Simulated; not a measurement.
# BAs3: one candidate structure, part 2 of 2

Where does BAs3 go from the start given, anti-Li3N type (P6/mmm, No. 191)?

DFT r2SCAN, scalar-relativistic, plane waves, PAW. Earlier steps stand in the parts before.

### Step 4. Full relaxation

input.yaml

```yaml
crystal:
  lattice:
    - [4.6418915537, 0.0, 0.0]
    - [-2.3209457768, 4.0199960071, 0.0]
    - [0.0, 0.0, 3.9831987308]
  atoms:
    - { symbol: B, position: [0.0, 0.0, 0.0] }
    - { symbol: As, position: [0.0, 0.0, 0.5] }
    - { symbol: As, position: [0.3333333333, 0.6666666667, 0.0] }
    - { symbol: As, position: [0.6666666667, 0.3333333333, 0.0] }
basis:
  ecutwfc: 500
kpoints:
  mp_grid: { grid: [12, 12, 12] }
hamiltonian:
  xc: r2scan
scf:
  occupations: { method: gaussian, width: 0.1 }
output:
  forces: true
  stress: true
  eigenvalues: true
relax:
  adjacent_minimum: "off"
  f_tol: 0.01
  max_steps: 80
  cell: { stress_tol: 0.05 }
```

The run is started by

```sh
$ dft run input.yaml --threads 1 --pin off --max-ram 2560MiB --backend cpu --events-out ev --progress --plain --runs-dir out
```

The program printed, cut to the lines that bear on the results:

```text
Warning: RAYON_NUM_THREADS=1 ignored (pool sized by the plan → 1); use --threads N
[...]
Pseudopotentials: kind: paw
Pseudopotential: B, paw, valence charge 3, recommended cutoff 500 eV (meta_gga), B.paw
Pseudopotential: As, paw, valence charge 15, recommended cutoff 500 eV (meta_gga), As.paw
Functional definition: r2SCAN
[...]
Crystal: 4 atoms, lattice volume = 74.328 Å³
Basis set: ecut = 500 eV, 1941 PW (Γ), exchange–correlation on 144×144×120 points (64 copies of the dense FFT grid, shifted against one another)
Bands: 29, of which v1, the nominal top of the filled ones, is band 24 counted from 1 (23 counted from 0)
Symmetry: 24 space group operations
Space group: P6/mmm (ITA 191), of the structure as read, at distance tolerance 4.2e-5 Å
k-points: 133 of 1728
[...]
  atom   4  As    -0.00000000    -0.00000000     0.00000000
[...]
--- Stress (GPa, compression-positive) ---
        0.047220      -0.000000       0.000000
       -0.000000       0.047220       0.000000
        0.000000       0.000000      -0.009823
  P = ⅓ Tr σ = 0.0282 GPa (0.282 kbar)
--- Band table (eV; the first three rows and the last of 133) ---
[...]
--- Relaxed structure (4 steps of the walk, 4 accepted, 1 SCFs on fresh bases) ---
  F+E_penalty+E_count = -14745.52796444 eV   max|allowed force component| = 4.915e-18 eV/Å   (the final SCF, on the basis selected at the relaxed cell)
  cell:  # Å, volume = 74.8193 Å³
    - [4.61631579205803, -2.8708539505780345e-11, 0.0]
    - [-2.3081578960041527, 3.99784674782789, 0.0]
    - [0.0, 0.0, 4.0540791573421835]
  atoms:
    - { symbol: B, position: [-1.0292317271568472e-34, 1.1977188166704474e-35, 0.0] }
    - { symbol: As, position: [-1.3963785537680212e-34, -1.9961980280075348e-35, 0.49999999999999994] }
    - { symbol: As, position: [0.3333333333333333, 0.6666666666666666, 0.0] }
    - { symbol: As, position: [0.6666666666666666, 0.33333333333333326, 0.0] }
```

Run time: 2.7 min. Hardware: 1 thread of Arm Neoverse V2, shared host; peak memory 0.71 GiB.

Relaxation path:

```csv
step,E - E(step 1) (eV/cell),largest force component (eV/Å),pressure (GPa),volume (Å³)
1,0.0000,0.0000,0.69,74.33
2,-0.0110,0.0000,0.68,74.25
3,-0.0144,0.0000,-0.28,75.13
4,-0.0147,0.0000,0.03,74.82
5,-0.0148,0.0000,0.03,74.82
```

Step 1 is the start. Step 5 repeats the geometry before it on a plane-wave basis chosen anew for that cell, so its energy need not be comparable with the rows above.

|  | before | after | change |
| --- | --- | --- | --- |
| a (Å) | 4.642 | 4.616 | -0.6 % |
| b (Å) | 4.642 | 4.616 | -0.6 % |
| c (Å) | 3.983 | 4.054 | +1.8 % |
| volume (Å³/atom) | 18.58 | 18.70 | +0.7 % |
| shortest distance (Å) | 1.992 | 2.027 | +1.8 % |
| space group (0.01 Å) | P6/mmm | P6/mmm | same |

Forces and stress were held to the start's 24 operations: a distortion of lower symmetry was not tested.

### Step 5. Results

What follows sums up all 2 parts. Changes of volume or cell count from the first structure of part 1.

Formation energies count from the elements, computed with the same settings in runs not shown here.

| quantity | value |
| --- | --- |
| cell | a = 4.616 Å, b = 4.616 Å, c = 4.054 Å, α = 90.00°, β = 90.00°, γ = 120.00° |
| space group | P6/mmm (No. 191) |
| volume | 18.70 Å³/atom |
| gap on the mesh | none (metal) |
| formation energy from the elements | +1.195 eV/atom |

The space group stayed P6/mmm, and from the first guess the volume went from 18.02 to 18.70 Å³/atom. The formation energy of +1.20 eV/atom is positive, so the elements lie lower than this structure; another structure of the compound can lie lower.
